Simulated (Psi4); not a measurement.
**MP2/6-31G(d) (spherical functions) run of CH6ClNSi (SMILES C[SiH](N)Cl)**

Aim: the vertical ionisation energy of CH6ClNSi at MP2/6-31G* (spherical functions), from 2 runs. Input form: a QCSchema input.

The results are computed with Psi4 1.11.

1 further run of the same task is left out (set aside as unsound or not needed).

### 1 Starting point

CH6ClNSi has 10 atoms, charge 0, and is taken as a singlet. SMILES: `C[SiH](N)Cl`. The coordinates come from a PBE0-D4/def2-TZVP relaxation. This is one conformer, not always the lowest.

Bond lengths: C1–Si2 1.853 Å, Si2–N3 1.706 Å, Si2–Cl4 2.081 Å, C1–H5 1.092 Å, C1–H6 1.092 Å, C1–H7 1.093 Å, Si2–H8 1.480 Å, N3–H9 1.008 Å, N3–H10 1.008 Å. Some angles: C1–Si2–N3 110.0°, C1–Si2–Cl4 106.9°, N3–Si2–Cl4 113.8°, C1–Si2–H8 113.9°, N3–Si2–H8 107.4°, Cl4–Si2–H8 105.0°, Si2–C1–H5 110.6°, Si2–C1–H6 110.4°, Si2–C1–H7 110.6°, Si2–N3–H9 120.0°.

### 2 The energy at MP2/6-31G(d) (spherical functions)

Contents of ch6clnsi.json:

```json
{
 "schema_name": "qcschema_input",
 "schema_version": 1,
 "molecule": {
  "schema_name": "qcschema_molecule",
  "schema_version": 2,
  "symbols": ["C", "Si", "N", "Cl", "H", "H", "H", "H", "H", "H"],
  "geometry": [-1.74667386, 1.814704, -0.81182634, -0.10506877, -1.20488938, -0.1387059, 2.26918313, -0.71658415, 1.98572421, 1.12419807, -2.63144363, -3.59199142, -3.25032893, 1.5297333, -2.19510587, -2.56908267, 2.58835787, 0.91651717, -0.42877886, 3.20176297, -1.59001556, -1.76972852, -3.19269229, 0.91198183, 3.49126902, 0.72300922, 1.73401269, 3.14204763, -2.20852292, 2.78507836],
  "molecular_charge": 0,
  "molecular_multiplicity": 1,
  "fix_symmetry": "c1",
  "fix_com": true,
  "fix_orientation": true
 },
 "driver": "energy",
 "model": {
  "method": "mp2",
  "basis": "6-31G*"
 },
 "keywords": {
  "reference": "rhf",
  "puream": true,
  "e_convergence": 1e-09,
  "d_convergence": 1e-08,
  "scf_type": "pk",
  "num_frozen_docc": 12,
  "mp2_type": "conv"
 }
}
```

Run with:

```
psi4 --qcschema ch6clnsi.json -n 1 --memory 2200MB
```

stdout:

```text
[...]
  Running in c1 symmetry.
[...]
  Nuclear repulsion =  222.145996778772087
[...]
  Multiplicity = 1
[...]
  Nalpha       = 25
  Nbeta        = 25
[...]
    Number of basis functions: 76
[...]
   @RHF iter   1:  -844.17547167736348   -5.52097e-01   6.16103e-03 DIIS/ADIIS
[...]
   @RHF iter  11:  -844.29822123151303   -5.91172e-12   7.72915e-09 DIIS
[...]
    Orbital Energies [Eh]
    ---------------------
    Doubly Occupied:
       1A   -104.786732     2A    -68.805532     3A    -15.549720
       4A    -11.212113     5A    -10.528661     6A     -7.996702
       7A     -7.994396     8A     -7.994368     9A     -6.161017
      10A     -4.267738    11A     -4.266769    12A     -4.266153
      13A     -1.153118    14A     -1.076137    15A     -0.955418
      16A     -0.705590    17A     -0.671888    18A     -0.586124
      19A     -0.574864    20A     -0.544511    21A     -0.509689
      22A     -0.494140    23A     -0.450289    24A     -0.429757
      25A     -0.415081
[...]
  @RHF Final Energy:  -844.29822123151303
   => Energetics <=
    Nuclear Repulsion Energy =            222.1459967787720871
    One-Electron Energy =               -1608.0954158324125274
    Two-Electron Energy =                 541.6511978221274148
    Total Energy =                       -844.2982212315130255
[...]
 Multipole Moments:
 ------------------------------------------------------------------------------------
     Multipole            Electronic (a.u.)      Nuclear  (a.u.)        Total (a.u.)
 ------------------------------------------------------------------------------------
 L = 1.  Multiply by 2.5417464519 to convert [e a0] to [Debye]
 Dipole X            :        -21.4838758           21.6600408            0.1761650
 Dipole Y            :         53.6102099          -53.0892099            0.5210000
 Dipole Z            :         52.1706553          -51.4141567            0.7564986
 Magnitude           :                                                    0.9352888
[...]
	SCS-MP2 Total Energy (a.u.)        :  -844.79099965163391
	SOS-MP2 Total Energy (a.u.)        :  -844.75053374205982
	SCSN-MP2 Total Energy (a.u.)       :  -844.51188123406405
[...]
	SOS-PI-MP2 Total Energy (a.u.)     :  -844.82591916048432
[...]
	MP2 Total Energy (a.u.)            :  -844.79654605235760
[...]
```

The result, in JSON:

```text
{
 "driver": "energy",
 "model": {
  "method": "mp2",
  "basis": "6-31G*"
 },
 "success": true,
 "return_result": -844.7965460523576,
 "properties": {
  "calcinfo_nbasis": 76,
  "calcinfo_nmo": 76,
  "calcinfo_nalpha": 25,
  "calcinfo_nbeta": 25,
  "calcinfo_natom": 10,
  "nuclear_repulsion_energy": 222.1459967787721,
  "return_energy": -844.7965460523576,
  "scf_one_electron_energy": -1608.0954158324125,
  "scf_two_electron_energy": 541.6511978221274,
  "scf_dipole_moment": [0.1761650491830835, 0.5209999691550493, 0.7564985987598405],
  "scf_total_energy": -844.298221231513,
  "scf_iterations": 11,
  "mp2_same_spin_correlation_energy": -0.12139772872218552,
  "mp2_opposite_spin_correlation_energy": -0.37692709212237124,
  "mp2_singles_energy": 0.0,
  "mp2_doubles_energy": -0.49832482084455676,
  "mp2_correlation_energy": -0.49832482084457297,
  "mp2_total_energy": -844.7965460523576
 }
}
```

Wall time 4.8 s (1 thread of Intel Xeon Platinum 8375C at 2.90GHz (Ice Lake), shared host); peak memory 0.33 GiB.

### 3 The doublet cation, same level

Contents of ch6clnsi.json:

```json
{
  "schema_name": "qcschema_input",
  "schema_version": 1,
  "molecule": {
    "schema_name": "qcschema_molecule",
    "schema_version": 2,
    "symbols": ["C", "Si", "N", "Cl", "H", "H", "H", "H", "H", "H"],
    "geometry": [-1.74667386, 1.814704, -0.81182634, -0.10506877, -1.20488938, -0.1387059, 2.26918313, -0.71658415, 1.98572421, 1.12419807, -2.63144363, -3.59199142, -3.25032893, 1.5297333, -2.19510587, -2.56908267, 2.58835787, 0.91651717, -0.42877886, 3.20176297, -1.59001556, -1.76972852, -3.19269229, 0.91198183, 3.49126902, 0.72300922, 1.73401269, 3.14204763, -2.20852292, 2.78507836],
    "molecular_charge": 1,
    "molecular_multiplicity": 2,
    "fix_symmetry": "c1",
    "fix_com": true,
    "fix_orientation": true
  },
  "driver": "energy",
  "model": {
    "method": "mp2",
    "basis": "6-31G*"
  },
  "keywords": {
    "reference": "uhf",
    "puream": true,
    "e_convergence": 1e-09,
    "d_convergence": 1e-08,
    "scf_type": "pk",
    "num_frozen_docc": 12,
    "mp2_type": "conv",
    "maxiter": 100
  }
}
```

Run with:

```
psi4 --qcschema ch6clnsi.json -n 1 --memory 2200MB
```

stdout:

```text
[...]
  Running in c1 symmetry.
[...]
  Nuclear repulsion =  222.145996778772087
[...]
  Multiplicity = 2
[...]
  Nalpha       = 25
  Nbeta        = 24
[...]
    Number of basis functions: 76
[...]
   @UHF iter   1:  -843.77113474718738   -1.47760e-01   5.90486e-03 ADIIS/DIIS
[...]
   @UHF iter  38:  -843.91891805832063   -7.61702e-12   5.44819e-09 DIIS
[...]
   @S^2 Observed:                7.593444993E-01
[...]
    Orbital Energies [Eh]
    ---------------------
    Alpha Occupied:
       1A   -105.166696     2A    -69.008711     3A    -15.731168
       4A    -11.398256     5A    -10.906441     6A     -8.392108
       7A     -8.368827     8A     -8.366544     9A     -6.368774
      10A     -4.475892    11A     -4.473091    12A     -4.472737
      13A     -1.458003    14A     -1.327415    15A     -1.142200
      16A     -0.934193    17A     -0.873192    18A     -0.844152
      19A     -0.822832    20A     -0.805260    21A     -0.748455
      22A     -0.738058    23A     -0.705346    24A     -0.662916
      25A     -0.605903
    Alpha Virtual:
[...]
  @UHF Final Energy:  -843.91891805832063
   => Energetics <=
    Nuclear Repulsion Energy =            222.1459967787720871
    One-Electron Energy =               -1595.6808516307710306
    Two-Electron Energy =                 529.6159367936783156
    Total Energy =                       -843.9189180583206280
  UHF NO Occupations:
  HONO-2 :   23  A 1.9984379
  HONO-1 :   24  A 1.9973389
[...]
 Multipole Moments:
 ------------------------------------------------------------------------------------
     Multipole            Electronic (a.u.)      Nuclear  (a.u.)        Total (a.u.)
 ------------------------------------------------------------------------------------
 L = 1.  Multiply by 2.5417464519 to convert [e a0] to [Debye]
 Dipole X            :        -20.8298611           21.6600408            0.8301797
 Dipole Y            :         51.6971809          -53.0892099           -1.3920290
 Dipole Z            :         49.7634547          -51.4141567           -1.6507020
 Magnitude           :                                                    2.3133872
[...]
	SCS-MP2 Total Energy (a.u.)        :  -844.39471648111032
	SOS-MP2 Total Energy (a.u.)        :  -844.35632657952158
	SCSN-MP2 Total Energy (a.u.)       :  -844.12161673870912
[...]
	SOS-PI-MP2 Total Energy (a.u.)     :  -844.42922799972166
[...]
	MP2 Total Energy (a.u.)            :  -844.39859486408761
[...]
```

The result, in JSON:

```text
{
 "driver": "energy",
 "model": {
  "method": "mp2",
  "basis": "6-31G*"
 },
 "success": true,
 "return_result": -844.3985948640876,
 "properties": {
  "calcinfo_nbasis": 76,
  "calcinfo_nmo": 76,
  "calcinfo_nalpha": 25,
  "calcinfo_nbeta": 24,
  "calcinfo_natom": 10,
  "nuclear_repulsion_energy": 222.1459967787721,
  "return_energy": -844.3985948640876,
  "scf_one_electron_energy": -1595.680851630771,
  "scf_two_electron_energy": 529.6159367936783,
  "scf_dipole_moment": [0.8301797491864491, -1.3920290106980389, -1.6507019636358962],
  "scf_total_energy": -843.9189180583206,
  "scf_iterations": 38,
  "mp2_same_spin_correlation_energy": -0.11516970476618131,
  "mp2_opposite_spin_correlation_energy": -0.3645071010007502,
  "mp2_singles_energy": 0.0,
  "mp2_doubles_energy": -0.4796768057669315,
  "mp2_correlation_energy": -0.4796768057669851,
  "mp2_total_energy": -844.3985948640876
 }
}
```

It took 6.3 s on 1 thread of Intel Xeon Platinum 8375C at 2.90GHz (Ice Lake), shared host; peak memory 0.33 GiB.

### 4 What came out

At MP2/6-31G* (spherical functions), 12 core orbitals frozen:

| quantity | value |
| --- | --- |
| singlet CH6ClNSi: total energy | -844.79655 Eh |
| singlet CH6ClNSi: HOMO energy (Hartree–Fock orbitals) | -11.29 eV |
| singlet CH6ClNSi: LUMO energy (Hartree–Fock orbitals) | 4.76 eV |
| singlet CH6ClNSi: HOMO–LUMO gap (Hartree–Fock orbitals) | 16.05 eV |
| singlet CH6ClNSi: correlation energy (12 core orbitals frozen) | -498.3 mEh |
| doublet cation: total energy | -844.39859 Eh |
| doublet cation: HOMO energy (Hartree–Fock orbitals) (highest over α and β) | -16.41 eV |
| doublet cation: LUMO energy (Hartree–Fock orbitals) (lowest over α and β) | -8.87 eV |
| doublet cation: correlation energy (12 core orbitals frozen) | -479.7 mEh |
| doublet cation: ⟨S²⟩ of the reference determinant | 0.759 |
| vertical ionisation energy (to the doublet cation) | 10.829 eV |

**Reading.** Removing an electron at fixed nuclei costs 10.83 eV (1045 kJ/mol).
